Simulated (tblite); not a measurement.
# C2H6MgS (MgMe(SMe)): IPEA1-xTB

What is the electronic atomisation energy of C2H6MgS (MgMe(SMe)) at IPEA1-xTB? 

Program for the calculation: tblite 0.8.0.

13 further runs of the same task are left out: 13 set aside as unsound or not needed.

## 1. The system as given

The species is C2H6MgS (10 atoms), meant as a singlet with charge 0. SMILES: `[CH3][Mg][S]C`. Geometry: a GFN2-xTB relaxation, a rough one for these elements and not checked as a minimum.

Bond lengths: Mg1–C2 2.118 Å, Mg1–S6 2.351 Å, S6–C7 1.823 Å, C2–H3 1.091 Å, C2–H4 1.091 Å, C2–H5 1.087 Å, C7–H8 1.091 Å, C7–H9 1.087 Å, C7–H10 1.090 Å. Some angles: C2–Mg1–S6 125.7°, Mg1–S6–C7 94.2°, Mg1–C2–H3 109.0°, Mg1–C2–H4 108.2°, Mg1–C2–H5 114.5°, S6–C7–H8 110.3°, S6–C7–H9 106.8°, S6–C7–H10 110.0°, H3–C2–H4 108.3°, H3–C2–H5 108.3°.

## 2. Energy and gradient at IPEA1-xTB

molecule.xyz reads:

```xyz
10

Mg     0.647000    -1.607940    -0.296560
C      0.367360    -0.882950     1.673360
H     -0.697350    -0.715620     1.842340
H      0.883210     0.074720     1.760630
H      0.736660    -1.543090     2.453490
S      0.122860    -0.448490    -2.273820
C     -0.430500     1.055860    -1.405110
H     -1.182300     0.805100    -0.654630
H     -0.869280     1.707600    -2.155890
H      0.422320     1.554820    -0.943810
```

run.py reads:

```python
# IPEA1-xTB energy and gradient with ASE
import json
import numpy as np
from ase.io import read
from tblite.ase import TBLite
from ase.units import Debye

mol = read("molecule.xyz")
start = mol.get_positions()

mol.calc = TBLite(
    method="IPEA1-xTB",
    charge=0,
    accuracy=0.1,
    spin_polarization=1.0,
    verbosity=0,
)
print(f"Potential energy: {mol.get_potential_energy():.6f} eV")
print(f"Dipole: {np.linalg.norm(mol.get_dipole_moment()) / Debye:.4f} D")
print("Charges:", np.round(mol.get_charges(), 4))
print("Forces (eV/angstrom):")
for a, F in zip(mol, mol.get_forces()):
    print(f"{a.symbol:<2} {F[0]:11.6f} {F[1]:11.6f} {F[2]:11.6f}")
json.dump(dict(energy=mol.get_potential_energy(), forces=mol.get_forces().tolist(), dipole=mol.get_dipole_moment().tolist(), charges=mol.get_charges().tolist(),
               symbols=mol.get_chemical_symbols(), start=start.tolist(), final=mol.positions.tolist()), open("results.json", "w"))
```

Run with:

```
$ python run.py
```

Output:

```text
Potential energy: -345.371563 eV
Dipole: 3.7989 D
Charges: [ 0.2781 -0.1251  0.029   0.0296  0.0227 -0.3399 -0.0283  0.0426  0.0494
  0.0418]
Forces (eV/angstrom):
Mg   -0.234204    0.534418   -0.044976
C     0.114781   -0.281454   -0.270946
H    -0.219604   -0.008264   -0.061982
H     0.135734    0.164890   -0.091725
H     0.077410   -0.130885    0.248251
S     0.135551   -0.326794    0.054076
C     0.040566   -0.013135    0.103367
H    -0.100971    0.017305    0.091249
H    -0.017029   -0.030326   -0.077657
H     0.067765    0.074246    0.050344
```

Run time: 1.1 s. Hardware: 1 thread of Intel Xeon at 2.50GHz (Skylake/Cascade Lake), shared host; peak memory 0.091 GiB.

## 3. The C atom: the energy at IPEA1-xTB

xtb_job.py reads:

```python
# IPEA1-xTB single point
import json
import numpy as np
from tblite.interface import Calculator

symbols = ["C"]
numbers = np.array([6])
positions = np.array([
    [0.000000, 0.000000, 0.000000],
]) / 0.529177210903  # angstrom to bohr

calculator = Calculator("IPEA1-xTB", numbers, positions, charge=0, uhf=2)
calculator.set("accuracy", 0.1)
calculator.add("spin-polarization", 1.0)
sp = calculator.singlepoint()

print(f"E(total): {sp.get('energy') * 27.211386:.8f} eV")
eps = np.atleast_2d(sp.get("orbital-energies")) * 27.211386
occ = np.atleast_2d(sp.get("orbital-occupations"))
filled = occ.sum(axis=0) if eps.shape[0] == 1 else occ[0]
homo = np.nonzero(filled > 0.5)[0].max()
print(f"HOMO {eps[0, homo]:.4f} eV")
if homo + 1 < eps.shape[1]:
    print(f"LUMO {eps[0, homo + 1]:.4f} eV, gap {eps[0, homo + 1] - eps[0, homo]:.4f} eV")
mu = sp.get("dipole") * 2.541746
print(f"|mu|: {np.linalg.norm(mu):.4f} D, components " + " ".join(f"{c:.4f}" for c in mu))
q = sp.get("charges")
print("Charges:", " ".join(f"{s}{i + 1}={c:+.4f}" for i, (s, c) in enumerate(zip(symbols, q))))
out = {k: np.asarray(sp.get(k)).tolist() for k in ("energy", "gradient", "charges", "dipole", "orbital-energies", "orbital-occupations")}
out.update(symbols=symbols, positions=(positions * 0.529177210903).tolist())
json.dump(out, open("results.json", "w"))
```

Run with:

```
$ python xtb_job.py
```

Output:

```text
------------------------------------------------------------
  cycle        total energy    energy error   density error
------------------------------------------------------------
      1     -1.939402042887  -1.9394020E+00   8.1649658E-01
      2     -1.939402042887   4.8849813E-15   4.8989795E-01
      3     -1.939402042887   6.6613381E-16   2.9390938E-05
      4     -1.939402042887   4.8849813E-15   8.6460401E-14
------------------------------------------------------------

 total:                                   0.002 sec
E(total): -52.77381760 eV
HOMO -11.0111 eV
LUMO -4.7289 eV, gap 6.2822 eV
|mu|: 0.0000 D, components 0.0000 0.0000 0.0000
Charges: C1=+0.0000
```

Run time: 0.39 s. Hardware: 1 thread of Intel Xeon at 2.50GHz (Skylake/Cascade Lake), shared host.

## 4. The H atom: the energy at IPEA1-xTB

run.py reads:

```python
"""IPEA1-xTB single point"""
import json
import numpy as np
from tblite.interface import Calculator

symbols = ["H"]
numbers = np.array([1])
positions = np.array([  # bohr
    [0.000000, 0.000000, 0.000000],
])

tb = Calculator("IPEA1-xTB", numbers, positions, charge=0, uhf=1)
tb.set("verbosity", 0)
tb.set("accuracy", 0.1)
tb.add("spin-polarization", 1.0)
sp = tb.singlepoint()

print(f"Energy: {sp.get('energy'):.8f} Eh")
eps = np.atleast_2d(sp.get("orbital-energies")) * 27.211386
occ = np.atleast_2d(sp.get("orbital-occupations"))
filled = occ.sum(axis=0) if eps.shape[0] == 1 else occ[0]
homo = np.nonzero(filled > 0.5)[0].max()
print("  MO   occupation   energy/eV")
for i in range(max(0, homo - 4), min(eps.shape[1], homo + 5)):
    print(f"{i + 1:4d} {filled[i]:10.4f} {eps[0, i]:12.4f}")
mu = sp.get("dipole") * 2.541746
print(f"dipole: {np.linalg.norm(mu):.4f} D, components " + " ".join(f"{c:.4f}" for c in mu))
q = sp.get("charges")
print("Charges:", " ".join(f"{s}{i + 1}={c:+.4f}" for i, (s, c) in enumerate(zip(symbols, q))))
out = {k: np.asarray(sp.get(k)).tolist() for k in ("energy", "gradient", "charges", "dipole", "orbital-energies", "orbital-occupations")}
out.update(symbols=symbols, positions=(positions * 0.529177210903).tolist())
json.dump(out, open("results.json", "w"))
```

Run the same way, it converges to -0.42249 Eh (log not shown).

## 5. The Mg atom: a single-point energy at IPEA1-xTB

xtb_job.py reads:

```python
"""IPEA1-xTB single point"""
import json
import numpy as np
from tblite.interface import Calculator

symbols = ["Mg"]
numbers = np.array([12])
positions = np.array([
    [0.000000, 0.000000, 0.000000],
]) / 0.529177210903

tb = Calculator("IPEA1-xTB", numbers, positions, charge=0, uhf=0)
tb.set("accuracy", 0.1)
tb.add("spin-polarization", 1.0)
res = tb.singlepoint()

print(f"Energy: {res.get('energy') * 2625.4996:.8f} kJ/mol")
eps = np.atleast_2d(res.get("orbital-energies")) * 27.211386
occ = np.atleast_2d(res.get("orbital-occupations"))
filled = occ.sum(axis=0) if eps.shape[0] == 1 else occ[0]
homo = np.nonzero(filled > 0.5)[0].max()
print(f"HOMO {eps[0, homo]:.4f} eV")
if homo + 1 < eps.shape[1]:
    print(f"LUMO {eps[0, homo + 1]:.4f} eV, gap {eps[0, homo + 1] - eps[0, homo]:.4f} eV")
mu = res.get("dipole") * 2.541746
print(f"Dipole moment: {np.linalg.norm(mu):.4f} D, components " + " ".join(f"{c:.4f}" for c in mu))
q = res.get("charges")
print("Charges:", " ".join(f"{s}{i + 1}={c:+.4f}" for i, (s, c) in enumerate(zip(symbols, q))))
out = {k: np.asarray(res.get(k)).tolist() for k in ("energy", "gradient", "charges", "dipole", "orbital-energies", "orbital-occupations")}
out.update(symbols=symbols, positions=(positions * 0.529177210903).tolist())
json.dump(out, open("results.json", "w"))
```

Run the same way, it converges to -0.77801 Eh (log not shown).

## 6. The S atom: the energy at IPEA1-xTB

script.py reads:

```python
import json
import numpy as np
from tblite.interface import Calculator

symbols = ["S"]
numbers = np.array([16])
positions = np.array([
    [0.000000, 0.000000, 0.000000],
]) / 0.52917721

calc = Calculator("IPEA1-xTB", numbers, positions, charge=0, uhf=2)
calc.set("verbosity", 0)
calc.set("accuracy", 0.1)
calc.add("spin-polarization", 1.0)
wfn = calc.singlepoint()

print(f"E(total): {wfn.get('energy'):.8f} Eh")
eps = np.atleast_2d(wfn.get("orbital-energies")) * 27.211386
occ = np.atleast_2d(wfn.get("orbital-occupations"))
filled = occ.sum(axis=0) if eps.shape[0] == 1 else occ[0]
homo = np.nonzero(filled > 0.5)[0].max()
print(f"HOMO {eps[0, homo]:.4f} eV")
if homo + 1 < eps.shape[1]:
    print(f"LUMO {eps[0, homo + 1]:.4f} eV, gap {eps[0, homo + 1] - eps[0, homo]:.4f} eV")
mu = wfn.get("dipole") * 2.541746
print(f"Dipole moment: {np.linalg.norm(mu):.4f} D, components " + " ".join(f"{c:.4f}" for c in mu))
q = wfn.get("charges")
print("Charges:", " ".join(f"{s}{i + 1}={c:+.4f}" for i, (s, c) in enumerate(zip(symbols, q))))
out = {k: np.asarray(wfn.get(k)).tolist() for k in ("energy", "gradient", "charges", "dipole", "orbital-energies", "orbital-occupations")}
out.update(symbols=symbols, positions=(positions * 0.529177210903).tolist())
json.dump(out, open("results.json", "w"))
```

Run with:

```
$ python script.py
```

Output:

```text
E(total): -3.61676262 Eh
HOMO -12.9802 eV
LUMO -2.4587 eV, gap 10.5215 eV
Dipole moment: 0.0000 D, components 0.0000 0.0000 0.0000
Charges: S1=-0.0000
```

Wall time 0.38 s (1 thread of Intel Xeon at 2.50GHz (Skylake/Cascade Lake), shared host).

## 7. What came out

At IPEA1-xTB:

```
                                     quantity         value
                       molecule: total energy  -12.69217 Eh
                      molecule: dipole moment        3.80 D
           molecule: largest force on an atom    0.585 eV/Å
                         C atom: total energy   -1.93940 Eh
                        C atom: dipole moment        0.00 D
C atom: HOMO energy (as the program lists it)     -11.01 eV
C atom: LUMO energy (as the program lists it)      -4.73 eV
             C atom: largest force on an atom    0.000 eV/Å
                         H atom: total energy   -0.42249 Eh
                        H atom: dipole moment        0.00 D
H atom: HOMO energy (as the program lists it)     -12.47 eV
             H atom: largest force on an atom    0.000 eV/Å
                        Mg atom: total energy   -0.77801 Eh
                       Mg atom: dipole moment        0.00 D
                         Mg atom: HOMO energy     -10.59 eV
                         Mg atom: LUMO energy      -2.98 eV
                       Mg atom: HOMO–LUMO gap       7.60 eV
            Mg atom: largest force on an atom    0.000 eV/Å
                         S atom: total energy   -3.61676 Eh
                        S atom: dipole moment        0.00 D
S atom: HOMO energy (as the program lists it)     -12.98 eV
S atom: LUMO energy (as the program lists it)      -2.46 eV
             S atom: largest force on an atom    0.000 eV/Å
                electronic atomisation energy     51.257 eV
```

**Reading.** Taking the molecule apart into free atoms costs 51.26 eV (4946 kJ/mol), before zero-point energy and without spin-orbit coupling. The largest force (molecule) is 0.59 eV/Å: the shape isn't a stationary point for this species at this level. Tight-binding and semi-empirical models aren't fitted to free atoms, so this value can be far from the true one.
